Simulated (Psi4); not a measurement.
# HF/3-21G (density fitting) run of BCl2F (SMILES FB(Cl)Cl)

What is the vertical singlet–triplet gap of BCl2F at HF/3-21G (density fitting)? The job is set up through a Python script.

The results are computed with Psi4 1.11.

4 further runs of the same task are left out: 1 that didn't finish, 3 set aside as unsound or not needed.

**1. The molecule**

BCl2F: 4 atoms, total charge 0, spin state singlet. As SMILES, `FB(Cl)Cl`. The coordinates come from a GFN2-xTB (4 decimals) relaxation.

Bond lengths: B1–Cl2 1.712 Å, B1–Cl3 1.712 Å, B1–F4 1.323 Å. Angles: Cl2–B1–Cl3 123.6°, Cl2–B1–F4 118.2°, Cl3–B1–F4 118.2°.

**2. Vibrational wavenumbers at HF/3-21G (density fitting)**

The input, bcl2f.sdf:

```

     RDKit          3D

  4  3  0  0  0  0  0  0  0  0999 V2000
   -0.0379   -0.0632   -0.0005 B   0  0  0  0  0  0  0  0  0  0  0  0
    1.6716   -0.1466    0.0138 Cl  0  0  0  0  0  0  0  0  0  0  0  0
   -0.9142    1.4071   -0.0170 Cl  0  0  0  0  0  0  0  0  0  0  0  0
   -0.7195   -1.1973    0.0037 F   0  0  0  0  0  0  0  0  0  0  0  0
  2  1  1  0
  3  1  1  0
  4  1  1  0
M  END
$$$$
```

The input, bcl2f.py:

```python
import psi4
from rdkit import Chem

psi4.set_memory(1600000000)
psi4.set_num_threads(1)
psi4.set_output_file('bcl2f.out', False)

rd = Chem.SDMolSupplier('bcl2f.sdf', removeHs=False, sanitize=False)[0]
xyz = rd.GetConformer().GetPositions()
atoms = '\n'.join(f'{a.GetSymbol()} {x:.4f} {y:.4f} {z:.4f}' for a, (x, y, z) in zip(rd.GetAtoms(), xyz))
molecule = psi4.geometry('0 1\n' + atoms + '')

psi4.set_options({
    'basis': '3-21G',
    'scf_type': 'df',
    't': 200.0,
    'rotational_symmetry_number': 2,
})

e = psi4.frequency('scf')
print(f'scf energy: {e:.10f} Eh')
for k, v in sorted(psi4.core.scalar_variables().items()):
    print(f'{k:45s} {v:18.10f}')
```

On the command line:

```sh
$ python bcl2f.py
```

bcl2f.out:

```text
[...]
  Running in c1 symmetry.
[...]
  Nuclear repulsion =  183.246783441267553
[...]
  Multiplicity = 1
[...]
  Nalpha       = 24
  Nbeta        = 24
[...]
    Number of basis functions: 44
[...]
   @DF-RHF iter   1: -1038.11473160284982   -2.09279e-01   7.44862e-03 ADIIS/DIIS
[...]
  -Total Gradient:
     Atom            X                  Y                   Z
    ------   -----------------  -----------------  -----------------
       1        0.008481703110     0.013993938325    -0.000206649073
       2       -0.033205403296     0.000282818164    -0.000201987591
       3        0.015803463119    -0.029143344313     0.000381638074
       4        0.008920237048     0.014866587821     0.000026998589
[...]
   @DF-RHF iter  11: -1038.17347840225057   -4.54747e-13   1.36210e-09 DIIS
[...]
  @DF-RHF Final Energy: -1038.17347840225057
   => Energetics <=
    Nuclear Repulsion Energy =            183.2467834412675529
    One-Electron Energy =               -1800.8935662381413749
    Two-Electron Energy =                 579.4733043946233693
    Total Energy =                      -1038.1734784022505664
[...]
 Multipole Moments:
 ------------------------------------------------------------------------------------
     Multipole            Electronic (a.u.)      Nuclear  (a.u.)        Total (a.u.)
 ------------------------------------------------------------------------------------
 L = 1.  Multiply by 2.5417464519 to convert [e a0] to [Debye]
 Dipole X            :         -0.4862571            0.4840024           -0.0022547
 Dipole Y            :         -0.8099560            0.8055377           -0.0044183
 Dipole Z            :          0.0003882           -0.0018414           -0.0014532
 Magnitude           :                                                    0.0051689
[...]
  ==> Harmonic Vibrational Analysis <==
[...]
  Freq [cm^-1]                101.7637i            91.4993i            87.0485i
[...]
  IR activ [km/mol]             0.0583              0.0069              0.0000
[...]
  Freq [cm^-1]                 288.4668            397.7172            517.6012
[...]
  IR activ [km/mol]             6.0851             13.2471             73.5514
[...]
  Freq [cm^-1]                 612.2946           1124.7155           1512.4873
[...]
  IR activ [km/mol]            10.8858             518.8749            335.5122
[...]
  Total E_0, Enthalpy at 0 [K]                                                        -1038.16333308 [Eh]
[...]
  Total H, Enthalpy at  200.00 [K]                                                    -1038.16040643 [Eh]
[...]
  Total G, Gibbs energy at  200.00 [K]                                                -1038.18051618 [Eh]
[...]
```

Standard output:

```text
Warning: thermodynamics relations excluded imaginary frequencies: ['101.7637i' '91.4993i' '87.0485i']
Warning: used thermodynamics relations inappropriate for low-frequency modes: ['288.4668' '397.7172' '517.6012' '612.2946']
scf energy: -1038.1734784023 Eh
CURRENT ENERGY                                  -1038.1734784023
CURRENT REFERENCE ENERGY                        -1038.1734784023
DD SOLVATION ENERGY                                 0.0000000000
ENTHALPY                                        -1038.1604064333
ENTHALPY CORRECTION                                 0.0130719689
GIBBS FREE ENERGY                               -1038.1805161769
GIBBS FREE ENERGY CORRECTION                       -0.0070377746
HF KINETIC ENERGY                                1037.3116736929
HF POTENTIAL ENERGY                             -2075.4851520951
HF TOTAL ENERGY                                 -1038.1734784023
HF VIRIAL RATIO                                     2.0008308059
NUCLEAR REPULSION ENERGY                          183.2467834413
ONE-ELECTRON ENERGY                             -1800.8935662381
PCM POLARIZATION ENERGY                             0.0000000000
PE ENERGY                                           0.0000000000
SCF ITERATION ENERGY                            -1038.1734784023
SCF ITERATIONS                                     11.0000000000
SCF TOTAL ENERGY                                -1038.1734784023
THERMAL ENERGY                                  -1038.1610397954
THERMAL ENERGY CORRECTION                           0.0124386068
TWO-ELECTRON ENERGY                               579.4733043946
ZERO K ENTHALPY                                 -1038.1633330782
ZPVE                                                0.0101453241
```

Wall time 6.6 s (1 thread of Intel Xeon 6975P-C (Granite Rapids), shared host); peak memory 0.32 GiB.

**3. The triplet: the energy at UHF/3-21G (density fitting)**

The input, bcl2f.xyz:

```xyz
4
BCl2F
B     -0.037880    -0.063210    -0.000480
Cl     1.671570    -0.146640     0.013750
Cl    -0.914230     1.407130    -0.016990
F     -0.719460    -1.197280     0.003720
```

The input, bcl2f.py:

```python
import psi4

psi4.set_memory('1600 MB')
psi4.set_num_threads(1)
psi4.set_output_file('psi4.out', False)

with open('bcl2f.xyz') as f:
    atoms = ''.join(f.readlines()[2:])
molecule = psi4.geometry('0 3\n' + atoms + '')

psi4.set_options({
    'reference': 'uhf',
    'scf_type': 'df',
    't': 200.0,
})

energy_value, wavefunction = psi4.energy("hf/3-21G", return_wfn=True)
print(f'total energy {energy_value:.8f} hartree = {energy_value * 27.211386:.5f} eV')
```

On the command line:

```sh
$ python bcl2f.py
```

psi4.out:

```text
[...]
  Running in c1 symmetry.
[...]
  Nuclear repulsion =  183.247378343285163
[...]
  Multiplicity = 3
[...]
  Nalpha       = 25
  Nbeta        = 23
[...]
    Number of basis functions: 44
[...]
   @DF-UHF iter   1: -1037.84644639708267    5.90408e-02   6.62365e-03 DIIS/ADIIS
[...]
   @DF-UHF iter  13: -1037.89339248710075    1.95229e-07   6.80903e-07 DIIS
[...]
   @S^2 Observed:                2.023604444E+00
[...]
    Orbital Energies [Eh]
    ---------------------
    Alpha Occupied:
       1A   -104.197729     2A   -104.197462     3A    -26.138340
       4A    -10.593595     5A    -10.592850     6A     -8.065513
       7A     -8.065322     8A     -8.051883     9A     -8.051704
      10A     -8.050911    11A     -8.050779    12A     -7.635903
      13A     -1.577416    14A     -1.236891    15A     -1.199802
      16A     -0.761105    17A     -0.686481    18A     -0.686430
      19A     -0.686319    20A     -0.584217    21A     -0.576025
      22A     -0.571060    23A     -0.553528    24A     -0.552719
      25A     -0.214821
    Alpha Virtual:
[...]
  @DF-UHF Final Energy: -1037.89339248710075
   => Energetics <=
    Nuclear Repulsion Energy =            183.2473783432851633
    One-Electron Energy =               -1800.6029139679467335
    Two-Electron Energy =                 579.4621431375608154
    Total Energy =                      -1037.8933924871007548
  UHF NO Occupations:
  HONO-2 :   23  A 1.9918563
  HONO-1 :   24  A 1.0000000
[...]
 Multipole Moments:
 ------------------------------------------------------------------------------------
     Multipole            Electronic (a.u.)      Nuclear  (a.u.)        Total (a.u.)
 ------------------------------------------------------------------------------------
 L = 1.  Multiply by 2.5417464519 to convert [e a0] to [Debye]
 Dipole X            :         -0.0379484            0.4839588            0.4460105
 Dipole Y            :         -0.0656180            0.8055345            0.7399166
 Dipole Z            :          0.0032602           -0.0018725            0.0013877
 Magnitude           :                                                    0.8639466
[...]
```

The script printed:

```text
total energy -1037.89339249 hartree = -28242.51773 eV
```

Wall time 1.3 s (1 thread of Intel Xeon 6975P-C (Granite Rapids), shared host); peak memory 0.19 GiB.

**4. What came out**

At HF/3-21G (density fitting):

```
                                                       quantity             value
                                          singlet: total energy    -1038.17348 Eh
                                         singlet: dipole moment            0.01 D
                                           singlet: HOMO energy         -13.25 eV
                                           singlet: LUMO energy           2.74 eV
                                         singlet: HOMO–LUMO gap          15.99 eV
                            singlet: lowest harmonic wavenumber          288 cm⁻¹
                           singlet: highest harmonic wavenumber         1512 cm⁻¹
                                     singlet: zero-point energy       26.6 kJ/mol
singlet: ideal-gas entropy at 200 K (symmetry number 2 as used)  63.1 cal/(mol K)
                                          triplet: total energy    -1037.89339 Eh
                                         triplet: dipole moment            2.20 D
                    triplet: HOMO energy (highest over α and β)          -5.85 eV
                     triplet: LUMO energy (lowest over α and β)          -5.06 eV
                                                  triplet: ⟨S²⟩             2.024
               vertical energy of the triplet above the singlet          7.622 eV
```

At this shape the triplet lies 7.62 eV (176 kcal/mol) above the singlet. All 6 modes (singlet) are real. The vibrations (singlet) are taken at a shape not relaxed at this level, so they aren't the harmonic values of a minimum.
